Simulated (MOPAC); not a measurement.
# Ge4H8 (SMILES [GeH2]1[GeH2][GeH2][GeH2]1): PM6

Aim: the adiabatic ionisation energy of Ge4H8 at PM6, from 2 runs. 

The calculation is run with MOPAC 23.2.5.

4 further runs of the same task are left out: 4 set aside as unsound or not needed.

## Step 1: Starting point

Ge4H8 has 12 atoms, charge 0, and is taken as a singlet. As SMILES, `[GeH2]1[GeH2][GeH2][GeH2]1`. All atoms were displaced at random from a relaxed shape. The run starts from this shape.

Bond lengths: Ge1–Ge2 2.453 Å, Ge2–Ge3 2.472 Å, Ge1–Ge4 2.445 Å, Ge3–Ge4 2.475 Å, Ge1–H5 1.538 Å, Ge1–H6 1.528 Å, Ge2–H7 1.543 Å, Ge2–H8 1.525 Å, Ge3–H9 1.540 Å, Ge3–H10 1.514 Å, Ge4–H11 1.541 Å, Ge4–H12 1.537 Å. Some angles: Ge1–Ge2–Ge3 89.9°, Ge2–Ge1–Ge4 90.6°, Ge2–Ge3–Ge4 89.5°, Ge1–Ge4–Ge3 90.0°, Ge1–Ge2–H7 113.7°, Ge1–Ge2–H8 114.8°, Ge3–Ge2–H7 114.2°, Ge3–Ge2–H8 114.7°, Ge2–Ge1–H5 113.7°, Ge2–Ge1–H6 115.8°.

## Step 2: A geometry optimisation at PM6

File input.mop:

```
PM6 GNORM=0.02 DISP MULLIK CYCLES=300 GRADIENTS AUX(PRECISION=6) T=10M THREADS=1
PM6 optimise

Ge    -1.339007     0.598437    -0.914691
Ge     1.085262     0.970481    -0.960497
Ge     1.358201    -0.596136     0.931974
Ge    -1.090331    -0.959382     0.953756
H     -1.891088    -0.037765    -2.201739
H     -2.193417     1.822939    -0.589694
H      1.496686     2.423666    -0.643098
H      1.775002     0.538965    -2.250293
H      1.900971     0.051500     2.219331
H      2.174026    -1.831440     0.613673
H     -1.515981    -2.406818     0.637587
H     -1.771780    -0.522069     2.260274
```

The run is started by

```
$ mopac input.mop
```

input.out:

```text
MOPAC v23.2.5
PM6 CALCULATION RESULTS
[...]
 *  GNORM      - EXIT WHEN GRADIENT NORM DROPS BELOW 0.020
[...]
           Empirical Formula: H8 Ge4  =    12 atoms
      MOLECULAR POINT GROUP   :   D4h
[...]
 CYCLE:     1 TIME:   0.008 TIME LEFT: 10.00M  GRAD.:    49.266 HEAT:  53.13591
[...]
 CYCLE:    35 TIME:   0.000 TIME LEFT: 10.00M  GRAD.:     0.020 HEAT:  51.03641
[...]
     SCF FIELD WAS ACHIEVED
[...]
                              SUM =         51.03641 KCAL/MOL = FINAL HEAT OF FORMATION
          TOTAL ENERGY            =       -428.05211 EV
          ELECTRONIC ENERGY       =      -1536.64739 EV
          CORE-CORE REPULSION     =       1108.59528 EV
          COSMO AREA              =        173.74 SQUARE ANGSTROMS
          COSMO VOLUME            =        187.19 CUBIC ANGSTROMS
          GRADIENT NORM           =          0.01979          =       0.00571 PER ATOM
          IONIZATION POTENTIAL    =          9.502133 EV
          HOMO LUMO ENERGIES (EV) =         -9.502 -1.011
          NO. OF FILLED LEVELS    =         12
          MOLECULAR WEIGHT        =        298.4232         POINT GROUP:  D4h
[...]
                             CARTESIAN COORDINATES
   1   Ge       -1.363886439     0.605821693    -0.936524112
   2   Ge        1.101553147     0.986821600    -0.964826593
   3   Ge        1.368735665    -0.600904926     0.940976088
   4   Ge       -1.097380292    -0.977112102     0.973349103
   5    H       -1.858886572    -0.082271330    -2.195918750
   6    H       -2.140604922     1.852645328    -0.553433342
   7    H        1.473376553     2.410366433    -0.590628520
   8    H        1.752819850     0.480148566    -2.239086432
   9    H        1.869277062     0.082699371     2.200690399
  10    H        2.140572550    -1.849204062     0.552787327
  11    H       -1.472322190    -2.401175552     0.604561255
  12    H       -1.746507292    -0.464637477     2.246425719
[...]
              NET ATOMIC CHARGES AND DIPOLE CONTRIBUTIONS
  ATOM NO.   TYPE          CHARGE      No. of ELECS.   s-Pop       p-Pop
    1         Ge          -0.255917        4.2559     1.23221     3.02371
    2         Ge          -0.255892        4.2559     1.23221     3.02368
    3         Ge          -0.255883        4.2559     1.23222     3.02367
    4         Ge          -0.255931        4.2559     1.23221     3.02372
    5          H           0.127957        0.8720     0.87204
    6          H           0.127943        0.8721     0.87206
    7          H           0.127971        0.8720     0.87203
    8          H           0.127936        0.8721     0.87206
    9          H           0.127948        0.8721     0.87205
   10          H           0.127961        0.8720     0.87204
   11          H           0.127934        0.8721     0.87207
   12          H           0.127972        0.8720     0.87203
 DIPOLE           X         Y         Z       TOTAL
 POINT-CHG.     0.000    -0.000    -0.000     0.000
 HYBRID        -0.000    -0.000    -0.000     0.000
 SUM            0.000    -0.000    -0.000     0.000
[...]
 * JOB ENDED NORMALLY *
[...]
```

Wall time 0.28 s (1 thread of AMD EPYC, shared host).

Steps, from the record of the run:

```csv
step,energy from the first frame kept (eV),largest force (eV/Å)
0,0.0000,1.0962
2,-0.0678,0.2228
4,-0.0785,0.3656
6,-0.0859,0.1072
8,-0.0891,0.0499
10,-0.0899,0.0441
12,-0.0908,0.0203
14,-0.0909,0.0223
16,-0.0910,0.0064
18,-0.0910,0.0023
20,-0.0910,0.0018
22,-0.0910,0.0024
24,-0.0910,0.0019
26,-0.0910,0.0016
28,-0.0910,0.0016
30,-0.0910,0.0008
32,-0.0910,0.0008
34,-0.0910,0.0004
```

After the run. Bond lengths: Ge1–Ge2 2.495 Å, Ge2–Ge3 2.495 Å, Ge1–Ge4 2.495 Å, Ge3–Ge4 2.495 Å, Ge1–H5 1.518 Å, Ge1–H6 1.518 Å, Ge2–H7 1.518 Å, Ge2–H8 1.518 Å, Ge3–H9 1.518 Å, Ge3–H10 1.518 Å, Ge4–H11 1.518 Å, Ge4–H12 1.518 Å. Some angles: Ge1–Ge2–Ge3 90.0°, Ge2–Ge1–Ge4 90.0°, Ge2–Ge3–Ge4 90.0°, Ge1–Ge4–Ge3 90.0°, Ge1–Ge2–H7 112.5°, Ge1–Ge2–H8 112.5°, Ge3–Ge2–H7 112.5°, Ge3–Ge2–H8 112.5°, Ge2–Ge1–H5 112.5°, Ge2–Ge1–H6 112.5°.

## Step 3: The doublet cation: a structure relaxation at PM6

File mol.mop:

```
CYCLES=300 UHF GNORM=0.05 DISP DOUBLET CHARGE=1 PM6 AUX(PRECISION=9) THREADS=1
Ge4H8 charge 1

Ge    -1.363886 +1     0.605822 +1    -0.936524 +1
Ge     1.101553 +1     0.986822 +1    -0.964827 +1
Ge     1.368736 +1    -0.600905 +1     0.940976 +1
Ge    -1.097380 +1    -0.977112 +1     0.973349 +1
H     -1.858887 +1    -0.082271 +1    -2.195919 +1
H     -2.140605 +1     1.852645 +1    -0.553433 +1
H      1.473377 +1     2.410366 +1    -0.590629 +1
H      1.752820 +1     0.480149 +1    -2.239086 +1
H      1.869277 +1     0.082699 +1     2.200690 +1
H      2.140573 +1    -1.849204 +1     0.552787 +1
H     -1.472322 +1    -2.401176 +1     0.604561 +1
H     -1.746507 +1    -0.464637 +1     2.246426 +1
```

The run is started by

```
$ mopac mol.mop
```

mol.out, cut to the lines that bear on the results:

```text
MOPAC v23.2.5
PM6 CALCULATION RESULTS
[...]
 *  GNORM      - EXIT WHEN GRADIENT NORM DROPS BELOW 0.050
[...]
           Empirical Formula: H8 Ge4  =    12 atoms
      MOLECULAR POINT GROUP   :   D4h
[...]
 CYCLE:     1 TIME:   0.047 TIME LEFT:  2.00D  GRAD.:    74.298 HEAT:  267.9564
[...]
 CYCLE:    38 TIME:   0.008 TIME LEFT:  2.00D  GRAD.:     0.044 HEAT:  254.0208
[...]
     SCF FIELD WAS ACHIEVED
[...]
                              SUM =        254.02082 KCAL/MOL = FINAL HEAT OF FORMATION
          TOTAL ENERGY            =       -419.24988 EV
          ELECTRONIC ENERGY       =      -1511.30310 EV
          CORE-CORE REPULSION     =       1092.05322 EV
          COSMO AREA              =        177.04 SQUARE ANGSTROMS
          COSMO VOLUME            =        191.23 CUBIC ANGSTROMS
          GRADIENT NORM           =          0.04426          =       0.01278 PER ATOM
          IONIZATION POTENTIAL    =         13.036842 EV
          ALPHA SOMO LUMO (EV)    =        -13.037 -6.698
          BETA  SOMO LUMO (EV)    =        -13.847 -7.913
          NO. OF ALPHA ELECTRONS  =         12
          NO. OF BETA  ELECTRONS  =         11
          MOLECULAR WEIGHT        =        298.4232         POINT GROUP:  C2v
[...]
                             CARTESIAN COORDINATES
[...]
              NET ATOMIC CHARGES AND DIPOLE CONTRIBUTIONS
  ATOM NO.   TYPE          CHARGE      No. of ELECS.   s-Pop       p-Pop
    1         Ge           0.141700        3.8583     1.30144     2.55686
    2         Ge          -0.176682        4.1767     1.23855     2.93813
    3         Ge          -0.176851        4.1769     1.23858     2.93827
    4         Ge           0.141032        3.8590     1.30147     2.55750
    5          H           0.113132        0.8869     0.88687
    6          H           0.113220        0.8868     0.88678
    7          H           0.154503        0.8455     0.84550
    8          H           0.154476        0.8455     0.84552
    9          H           0.154535        0.8455     0.84546
   10          H           0.154496        0.8455     0.84550
   11          H           0.113233        0.8868     0.88677
   12          H           0.113206        0.8868     0.88679
 DIPOLE           X         Y         Z       TOTAL
[...]
                    (S**2)  =    0.752347
[...]
 * JOB ENDED NORMALLY *
[...]
```

It took 0.4 s on 1 thread of AMD EPYC, shared host.

Step by step:

```csv
step,energy from the first frame kept (eV),largest force (eV/Å)
0,0.0000,1.9194
2,-0.3382,2.0258
4,-0.5320,1.0010
6,-0.5769,0.2808
8,-0.5885,0.1486
10,-0.5989,0.1022
12,-0.6015,0.0722
14,-0.6033,0.0341
16,-0.6036,0.0211
18,-0.6039,0.0264
20,-0.6041,0.0137
22,-0.6041,0.0070
24,-0.6042,0.0090
26,-0.6042,0.0092
28,-0.6043,0.0054
30,-0.6043,0.0030
32,-0.6043,0.0026
34,-0.6043,0.0031
36,-0.6043,0.0012
37,-0.6043,0.0010
```

After the run. Bond lengths: Ge1–Ge2 2.465 Å, Ge2–Ge3 2.491 Å, Ge3–Ge4 2.465 Å, Ge1–H5 1.514 Å, Ge1–H6 1.514 Å, Ge2–H7 1.525 Å, Ge2–H8 1.525 Å, Ge3–H9 1.525 Å, Ge3–H10 1.525 Å, Ge4–H11 1.514 Å, Ge4–H12 1.514 Å. Some angles: Ge1–Ge2–Ge3 95.5°, Ge2–Ge3–Ge4 95.6°, Ge1–Ge2–H7 110.8°, Ge1–Ge2–H8 110.8°, Ge3–Ge2–H7 111.7°, Ge3–Ge2–H8 111.7°, Ge2–Ge1–H5 119.1°, Ge2–Ge1–H6 119.2°, Ge2–Ge3–H9 111.6°, Ge2–Ge3–H10 111.7°. A long bond or contact: Ge1–Ge4 2.966 Å.

## Step 4: Summary of results

Level: PM6.

| quantity | value |
| --- | --- |
| run 1, PM6: total energy at the end | -15.73062 Eh |
| run 1, PM6: dipole moment | 0.00 D |
| run 1, PM6: HOMO energy | -9.50 eV |
| run 1, PM6: LUMO energy | -1.01 eV |
| run 1, PM6: HOMO–LUMO gap | 8.49 eV |
| run 1, PM6: heat of formation | 51.0 kcal/mol |
| doublet cation: total energy at the end | -15.40715 Eh |
| doublet cation: HOMO energy (over α and β) | -13.04 eV |
| doublet cation: LUMO energy (over α and β) | -7.91 eV |
| doublet cation: heat of formation | 254.0 kcal/mol |
| doublet cation: ⟨S²⟩ | 0.752 |
| adiabatic ionisation energy (to the doublet cation, no zero-point term) | 8.802 eV |

The adiabatic ionisation energy (to the doublet cation, no zero-point term) is 8.80 eV (849 kJ/mol). The optimisation (run 1, PM6) took 34 steps and changed the energy by -0.091 eV. The optimisation (doublet cation) took 37 steps and changed the energy by -0.604 eV.
